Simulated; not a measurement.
# NaH: what a guessed cell relaxes into

Aim: relax a trial structure of NaH and see where it ends.

Method: DFT PBE, scalar-relativistic, plane waves, PAW.

2 further runs of the same task are left out: 2 that didn't finish.

**1. Starting point**

The structure is hexagonal, space group P6/mmm (No. 191). Conventional cell: a = 4.557 Å, b = 4.557 Å, c = 3.203 Å, α = 90.00°, β = 90.00°, γ = 120.00°. Na (site symmetry -6m2) has 3 Na at 2.63 Å and 3 H at 2.63 Å as nearest neighbours. H (site symmetry 6/mmm) has 2 H at 1.60 Å as nearest neighbours.

As a file:

```
CELL_PARAMETERS angstrom
4.55733 0.00000 0.00000
-2.27866 3.94676 0.00000
0.00000 0.00000 3.20326
ATOMIC_POSITIONS crystal
Na 0.33333 0.66667 0.00000
Na 0.66667 0.33333 0.00000
H 0.00000 0.00000 0.00000
H 0.00000 0.00000 0.50000
```

The cell is invented: random cell by space group and Wyckoff sites (P6/mmm, No. 191). Its size is a rough estimate.

**2. The guess as it stands, on a coarse mesh**

input.yaml

```yaml
crystal:
  lattice:
    - [4.55732882, 0.0, 0.0]
    - [-2.27866441, 3.94676253, 0.0]
    - [0.0, 0.0, 3.20326122]
  atoms:
    - { symbol: Na, position: [0.33333333, 0.66666667, 0.0] }
    - { symbol: Na, position: [0.66666667, 0.33333333, 0.0] }
    - { symbol: H, position: [0.0, 0.0, 0.0] }
    - { symbol: H, position: [0.0, 0.0, 0.5] }
basis:
  ecutwfc: 420
kpoints:
  mp_grid: { grid: [6, 6, 6] }
hamiltonian:
  xc: pbe
scf:
  occupations: { method: gaussian, width: 0.1 }
  lower_state_search: "off"
output:
  forces: true
  stress: true
  eigenvalues: true
```

On the command line:

```
$ dft run input.yaml --threads 1 --pin off --max-ram 2048MiB --backend cpu --events-out ev --progress --plain --runs-dir out
```

Standard output (excerpt; [...] marks lines left out):

```text
[...]
SCF converged after 6 iterations
Free energy (F): -3002.079959 eV
[...]
E sigma→0 (E₀):  -3002.078166 eV
Entropy (-TS):   -0.003587 eV (-0.897 meV/atom)
Fermi energy:    3.621035 eV
[...]
--- Forces (eV/Å), atoms counted from 1 ---
  atom   1  Na     0.00000000    -0.00000000     0.00000000
  atom   2  Na    -0.00000000     0.00000000     0.00000000
  atom   3  H      0.00000000     0.00000000     0.00000000
  atom   4  H      0.00000000     0.00000000     0.00000000
[...]
--- Stress (GPa, compression-positive) ---
        1.886137       0.000000       0.000000
        0.000000       1.886137       0.000000
        0.000000       0.000000       2.191340
  P = ⅓ Tr σ = 1.9879 GPa (19.879 kbar)
--- Band table (eV; the first three rows and the last of 28) ---
  k-point 0: bands = ["-50.2142", "-50.1423", "-22.2579", "-22.2579", "-22.0658", "-21.9934", "-21.9883", "-21.9883", "-3.4387", "3.9892", "7.6828", "7.6828", "8.0933", "8.2636"]
[...]
```

It took 1.3 s on 1 thread of Arm Neoverse V1, shared host; peak memory 0.28 GiB.

From the probe: pressure 2.0 GPa, largest force 0.00 eV/Å, gap on this mesh none (metal). A cheap, loose relaxation comes first.

**3. Coarse relaxation**

Edit input.yaml of step 2 so:

```diff
@@ -23 +23,6 @@
   eigenvalues: true
+relax:
+  adjacent_minimum: "off"
+  f_tol: 0.04
+  max_steps: 70
+  cell: { stress_tol: 0.4 }
```

On the command line:

```
$ dft run input.yaml --threads 1 --pin off --max-ram 2048MiB --backend cpu --events-out ev --progress --plain --runs-dir out
```

Standard output:

```text
Warning: RAYON_NUM_THREADS=1 ignored (pool sized by the plan → 1); use --threads N
Engine: dft, aarch64-unknown-linux-gnu
Pseudopotentials: kind: paw
Pseudopotential: Na, paw, valence charge 9, recommended cutoff 420 eV (normal), Na.paw
Pseudopotential: H, paw, valence charge 1, recommended cutoff 420 eV (normal), H.paw
Functional definition: PBE
  parameter kappa = 0.804
  parameter beta = 0.06672455060314922
  exchange = pbe_x(kappa = kappa, mu = beta*pi^2/3)
  correlation = pbe_c(beta = beta)
Crystal: 4 atoms, lattice volume = 57.616 Å³
Basis set: ecut = 420 eV, 1145 PW (Γ), exchange–correlation on 64×64×48 points (8 copies of the dense FFT grid, shifted against one another)
Bands: 14, of which v1, the nominal top of the filled ones, is band 10 counted from 1 (9 counted from 0)
Symmetry: 24 space group operations
Space group: P6/mmm (ITA 191), of the structure as read, at distance tolerance 3.9e-5 Å
k-points: 28 of 216
Non-local potential: Na, projectors of the file, l = 0: 3, l = 1: 2, l = 2: 1
Non-local potential: H, projectors of the file, l = 0: 2, l = 1: 1
PAW form: soft (Blöchl's): semilocal exchange-correlation on the pseudo side does not see the compensation charge
PAW one-centre angular grid: Na, 110 points (default); XC on 64 Gauss nodes
PAW one-centre angular grid: H, 110 points (default); XC on 64 Gauss nodes
Initial density: superposition of atomic densities (neutral atoms: chi_scale 0, normalization atom), corrected by the library's trained network
Initial wavefunctions: pseudopotential atomic-orbital guess
Functional: x = pbe(κ = 0.804, μ = 0.2195149727645171), c = pbe(β = 0.06672455060314922)
SCF iter   1: F=—  HF=-3002.086184 eV  |F-HF|=—  |Δ(HF+E_count)|=         —  Δρ=4.67e-3  dr2=1.83e-2  ethr=1.77e-3  ⟨swp⟩=4.8  Hψ=1911  notcnv=0
preconditioner: auto → none  [insulator: Δε(μ)=0.298 eV  Ē_g=6.966 eV  σ=0.100 eV  W_gap=0.91  n_scr=8 (ndim 8)  ℏωp=9.8 eV  f_vac=0.000  D(μ)=0.73/eV (n_scr^D=0)  ε∞_Penn≈3.0]
SCF iter   2: F=—  HF=-3002.079667 eV  |F-HF|=—  |Δ(HF+E_count)|=   6.52e-3  Δρ=9.38e-4  dr2=4.76e-4  ethr=9.14e-5  ⟨swp⟩=1.5  Hψ=634  notcnv=0
SCF iter   3: F=—  HF=-3002.079901 eV  |F-HF|=—  |Δ(HF+E_count)|=   2.34e-4  Δρ=2.86e-4  dr2=3.34e-5  ethr=2.38e-6  ⟨swp⟩=2.0  Hψ=445  notcnv=0
SCF iter   4: F=—  HF=-3002.079948 eV  |F-HF|=—  |Δ(HF+E_count)|=   4.73e-5  Δρ=1.17e-4  dr2=4.54e-6  ethr=1.67e-7  ⟨swp⟩=2.0  Hψ=447  notcnv=0
iter 5 did not close the SCF: its close was put off for the readings that it lacked (scf_convergence_deferred on its scf_iter line)
SCF iter   5: F=-3002.079959 eV  HF=-3002.079959 eV  |F-HF|=1.17e-8  |Δ(HF+E_count)|=   1.08e-5  Δρ=5.30e-6  dr2=6.59e-9  ethr=2.27e-8  ⟨swp⟩=2.0  Hψ=448  notcnv=0
SCF iter   6: F=-3002.079959 eV  HF=-3002.079959 eV  |F-HF|=2.53e-9  |Δ(HF+E_count)|=   1.88e-8  Δρ=2.63e-6  dr2=1.76e-9  ethr=3.29e-11  ⟨swp⟩=1.8  Hψ=1231  notcnv=0
SCF 1 converged in 6 iterations: F = -3002.079959 eV  dr2 = 1.76e-9
relax step   1: F+E_penalty+E_count = -3002.07995936 eV  Δ(F+E_penalty+E_count) = +0.000e0 eV  max|allowed force component| = 1.295e-16 eV/Å  Δτ_max = 0.0000 Å  P = +1.988 GPa  Ω = 57.616 Å³  (6 SCF iters, dr2 threshold 1.00e-7 eV, accepted)
Crystal: 4 atoms, lattice volume = 61.274 Å³
Basis set: ecut = 420 eV, 1241 PW (Γ), exchange–correlation on 64×64×48 points (8 copies of the dense FFT grid, shifted against one another)
Initial density: handed on by an earlier stage of this run
Initial wavefunctions: those handed on with the density
iter 1 solved again at ethr=2.13e-5 eV; its pass at ethr=3.10e-3 eV (dr2=4.27e-3 eV) is discarded
SCF iter   1: F=—  HF=-3002.106995 eV  |F-HF|=—  |Δ(HF+E_count)|=         —  Δρ=2.18e-3  dr2=4.28e-3  ethr=2.13e-5  ⟨swp⟩=1.0  Hψ=2477  notcnv=0
preconditioner: auto → none  [insulator: Δε(μ)=0.274 eV  Ē_g=6.611 eV  σ=0.100 eV  W_gap=0.87  n_scr=8 (ndim 8)  ℏωp=9.5 eV  f_vac=0.000  D(μ)=0.68/eV (n_scr^D=0)  ε∞_Penn≈3.1]
SCF iter   2: F=—  HF=-3002.105412 eV  |F-HF|=—  |Δ(HF+E_count)|=   1.58e-3  Δρ=3.89e-4  dr2=1.06e-4  ethr=2.13e-5  ⟨swp⟩=1.9  Hψ=440  notcnv=0
SCF iter   3: F=—  HF=-3002.105370 eV  |F-HF|=—  |Δ(HF+E_count)|=   4.23e-5  Δρ=1.22e-4  dr2=1.24e-5  ethr=5.32e-7  ⟨swp⟩=1.8  Hψ=424  notcnv=0
SCF iter   4: F=—  HF=-3002.105373 eV  |F-HF|=—  |Δ(HF+E_count)|=   3.04e-6  Δρ=3.33e-5  dr2=8.80e-7  ethr=6.21e-8  ⟨swp⟩=1.2  Hψ=401  notcnv=0
SCF iter   5: F=-3002.105373 eV  HF=-3002.105373 eV  |F-HF|=4.87e-9  |Δ(HF+E_count)|=   2.46e-7  Δρ=4.12e-6  dr2=4.98e-9  ethr=2.00e-9  ⟨swp⟩=5.0  Hψ=1823  notcnv=0
SCF 2 converged in 5 iterations: F = -3002.105373 eV  dr2 = 4.98e-9
relax step   2: F+E_penalty+E_count = -3002.10537317 eV  Δ(F+E_penalty+E_count) = -2.541e-2 eV  max|allowed force component| = 1.295e-16 eV/Å  Δτ_max = 0.0000 Å  P = +0.663 GPa  Ω = 61.274 Å³  energy of the carried Pulay correction = -1.292e-3 eV  (5 SCF iters, dr2 threshold 4.00e-7 eV, accepted)
Crystal: 4 atoms, lattice volume = 63.668 Å³
Basis set: ecut = 420 eV, 1265 PW (Γ), exchange–correlation on 64×64×48 points (8 copies of the dense FFT grid, shifted against one another)
iter 1 solved again at ethr=5.24e-6 eV; its pass at ethr=3.10e-3 eV (dr2=1.05e-3 eV) is discarded
SCF iter   1: F=—  HF=-3002.113695 eV  |F-HF|=—  |Δ(HF+E_count)|=         —  Δρ=9.32e-4  dr2=1.06e-3  ethr=5.24e-6  ⟨swp⟩=2.2  Hψ=2648  notcnv=0
preconditioner: auto → none  [insulator: Δε(μ)=0.216 eV  Ē_g=6.433 eV  σ=0.100 eV  W_gap=0.85  n_scr=8 (ndim 8)  ℏωp=9.3 eV  f_vac=0.000  D(μ)=0.80/eV (n_scr^D=0)  ε∞_Penn≈3.1]
SCF iter   2: F=—  HF=-3002.113332 eV  |F-HF|=—  |Δ(HF+E_count)|=   3.63e-4  Δρ=2.86e-4  dr2=5.53e-5  ethr=5.24e-6  ⟨swp⟩=2.0  Hψ=450  notcnv=0
SCF iter   3: F=—  HF=-3002.113292 eV  |F-HF|=—  |Δ(HF+E_count)|=   3.98e-5  Δρ=1.04e-4  dr2=6.37e-6  ethr=2.77e-7  ⟨swp⟩=2.2  Hψ=554  notcnv=0
SCF iter   4: F=—  HF=-3002.113295 eV  |F-HF|=—  |Δ(HF+E_count)|=   2.31e-6  Δρ=3.21e-5  dr2=5.44e-7  ethr=3.18e-8  ⟨swp⟩=2.1  Hψ=551  notcnv=0
SCF iter   5: F=-3002.113295 eV  HF=-3002.113295 eV  |F-HF|=3.61e-9  |Δ(HF+E_count)|=   2.17e-7  Δρ=3.08e-6  dr2=4.06e-9  ethr=2.00e-9  ⟨swp⟩=4.5  Hψ=1655  notcnv=0
SCF 3 converged in 5 iterations: F = -3002.113295 eV  dr2 = 4.06e-9
relax step   3: F+E_penalty+E_count = -3002.11329476 eV  Δ(F+E_penalty+E_count) = -7.922e-3 eV  max|allowed force component| = 2.776e-17 eV/Å  Δτ_max = 0.0000 Å  P = +0.035 GPa  Ω = 63.668 Å³  energy of the carried Pulay correction = -2.098e-3 eV  (5 SCF iters, dr2 threshold 4.00e-7 eV, accepted)
Initial wavefunctions: pseudopotential atomic-orbital guess (no wavefunctions were taken with the density)
iter 1 solved again at ethr=1.56e-7 eV; its pass at ethr=3.10e-3 eV (dr2=3.12e-5 eV) is discarded
SCF iter   1: F=—  HF=-3002.111928 eV  |F-HF|=—  |Δ(HF+E_count)|=         —  Δρ=6.61e-4  dr2=8.32e-6  ethr=1.56e-7  ⟨swp⟩=3.0  Hψ=2836  notcnv=0
preconditioner: auto → none  [insulator: Δε(μ)=0.241 eV  Ē_g=6.449 eV  σ=0.100 eV  W_gap=0.86  n_scr=8 (ndim 8)  ℏωp=9.3 eV  f_vac=0.000  D(μ)=0.76/eV (n_scr^D=0)  ε∞_Penn≈3.1]
SCF iter   2: F=—  HF=-3002.114993 eV  |F-HF|=—  |Δ(HF+E_count)|=   3.06e-3  Δρ=3.30e-4  dr2=2.05e-6  ethr=4.16e-8  ⟨swp⟩=2.0  Hψ=619  notcnv=0
SCF iter   3: F=—  HF=-3002.115865 eV  |F-HF|=—  |Δ(HF+E_count)|=   8.72e-4  Δρ=7.19e-5  dr2=8.06e-7  ethr=1.02e-8  ⟨swp⟩=2.0  Hψ=675  notcnv=0
SCF iter   4: F=—  HF=-3002.115899 eV  |F-HF|=—  |Δ(HF+E_count)|=   3.46e-5  Δρ=9.25e-6  dr2=5.79e-8  ethr=4.03e-9  ⟨swp⟩=2.8  Hψ=584  notcnv=0
SCF iter   5: F=-3002.115899 eV  HF=-3002.115899 eV  |F-HF|=2.94e-9  |Δ(HF+E_count)|=   2.12e-7  Δρ=1.57e-6  dr2=8.54e-10  ethr=1.28e-11  ⟨swp⟩=3.0  Hψ=1458  notcnv=0
SCF 4 converged in 5 iterations: F = -3002.115899 eV  dr2 = 8.54e-10
relax step   4: F+E_penalty+E_count = -3002.11589947 eV  Δ(F+E_penalty+E_count) = -2.605e-3 eV  max|allowed force component| = 5.551e-17 eV/Å  Δτ_max = 0.0000 Å  P = +0.066 GPa  Ω = 63.668 Å³  stress off target by 7.71e-2 GPa  SCF on the basis re-selected at this cell (its energy is not comparable with the rows above)  (5 SCF iters)
basis re-selected at this cell: Δ(F+E_penalty+E_count) = -2.605e-3 eV, ΔP = +0.031 GPa vs the last step (what re-selecting the basis moved, of the pressure what is left beyond the Pulay correction that the steps carried, after the strain that the cell walked since its last selection, with what the two solves' SCF thresholds leave and, on support functions, any second-order correction that the steps lacked; it is no measure of the basis error at this ecutwfc). This SCF's stress stands 7.71e-2 GPa from its target on what of the cell is left free (relax.cell.stress_tol is 4.00e-1 GPa) and its largest allowed force component is 5.55e-17 eV/Å (relax.f_tol is 4.00e-2 eV/Å): within both
SCF converged after 5 iterations
Free energy (F): -3002.115899 eV
Harris-Foulkes:  -3002.115899 eV  (|F-HF|=2.94e-9)
Internal energy: -3002.112093 eV  (E = F + TS)
E sigma→0 (E₀):  -3002.113996 eV
Entropy (-TS):   -0.003807 eV (-0.952 meV/atom)
Fermi energy:    2.952922 eV
--- Per-component energies (eV) ---
  E_band       = -475.438735
  E_kinetic    = 264.898092
  E_local      = -2808.701613  (includes V_loc(G=0)·N_el)
  E_nonlocal   = 232.825910
  E_hartree    = 1018.732200
  E_xc         = -94.188977
  E_vxc        = -121.201904  (∫ρ·V_xc dr)
  E_paw        = -527.073271  (= ΣΔE_a)
  E_vpaw       = -80.722349  (= ΣTr[D̂ρ^β])
  E_aug_tail   = -0.002009  (compensation charges beyond the density's cutoff)
  E_ewald      = -1088.602425
  E_smearing   = -0.003807  (= −TS)
  E_closure    = -0.000000  (closes the sum)
  Σ components = -3002.115899   (vs F -3002.115899, Δ=0.00e0)
--- Forces (eV/Å), atoms counted from 1 ---
  atom   1  Na     0.00000000     0.00000000    -0.00000000
  atom   2  Na     0.00000000    -0.00000000     0.00000000
  atom   3  H      0.00000000    -0.00000000    -0.00000000
  atom   4  H     -0.00000000    -0.00000000     0.00000000
  max |Σ_I F_I| component: 2.78e-17 eV/Å
--- Stress (GPa, compression-positive) ---
        0.060840       0.000000       0.000000
        0.000000       0.060840       0.000000
        0.000000       0.000000       0.077116
  P = ⅓ Tr σ = 0.0663 GPa (0.663 kbar)
--- Band table (eV; the first three rows and the last of 28) ---
  k-point 0: bands = ["-50.7936", "-50.7438", "-22.8115", "-22.8115", "-22.6620", "-22.6078", "-22.6037", "-22.6037", "-3.5892", "3.2130", "6.9556", "6.9556", "7.0857", "7.3140"]
  k-point 1: bands = ["-50.7927", "-50.7431", "-22.8094", "-22.8094", "-22.6791", "-22.6212", "-22.6025", "-22.6025", "-3.2151", "3.5588", "5.1466", "7.3153", "7.3153", "7.6294"]
  k-point 2: bands = ["-50.7910", "-50.7415", "-22.8053", "-22.8053", "-22.7131", "-22.6480", "-22.6001", "-22.6001", "-2.1049", "2.1566", "4.7314", "8.3906", "8.3906", "8.5799"]
  k-point 27: bands = ["-50.7655", "-50.7655", "-22.8343", "-22.7025", "-22.7025", "-22.6954", "-22.6954", "-22.5697", "0.2551", "0.5314", "4.8793", "4.8793", "5.9329", "5.9329"]
--- Relaxed structure (3 steps of the walk, 3 accepted, 1 SCFs on fresh bases) ---
  F+E_penalty+E_count = -3002.11589947 eV   max|allowed force component| = 5.551e-17 eV/Å   (the final SCF, on the basis selected at the relaxed cell)
  cell:  # Å, volume = 63.6683 Å³
    - [4.715628832932844, 0.0, 0.0]
    - [-2.357814416466422, 4.083854364138207, 0.0]
    - [0.0, 0.0, 3.306079711443807]
  atoms:
    - { symbol: Na, position: [0.3333333333333334, 0.6666666666666669, 0.0] }
    - { symbol: Na, position: [0.6666666666666667, 0.3333333333333334, 0.0] }
    - { symbol: H, position: [9.701151093198851e-35, 8.132952554476875e-35, 0.0] }
    - { symbol: H, position: [-1.458092262588498e-34, -1.789249561984913e-34, 0.5000000000000001] }
```

Wall time 5.8 s (1 thread of Arm Neoverse V1, shared host); peak memory 0.3 GiB.

Relaxation path:

```
step  energy from step 1 (eV/cell)  largest force component (eV/Å)  pressure (GPa)  volume (Å³)
   1                        0.0000                          0.0000            1.99        57.62
   2                       -0.0254                          0.0000            0.66        61.27
   3                       -0.0333                          0.0000            0.04        63.67
   4                       -0.0359                          0.0000            0.07        63.67
```

Step 1 is the start. Step 4 repeats the geometry before it on a plane-wave basis chosen anew for that cell, so its energy need not be comparable with the rows above.

|  | before | after | change |
| --- | --- | --- | --- |
| a (Å) | 4.557 | 4.716 | +3.5 % |
| b (Å) | 4.557 | 4.716 | +3.5 % |
| c (Å) | 3.203 | 3.306 | +3.2 % |
| volume (Å³/atom) | 14.40 | 15.92 | +10.5 % |
| shortest distance (Å) | 1.602 | 1.653 | +3.2 % |
| space group (0.01 Å) | P6/mmm | P6/mmm | same |

Forces and stress were held to the start's 24 operations: a distortion of lower symmetry was not tested.

[end of part 1 of 3]
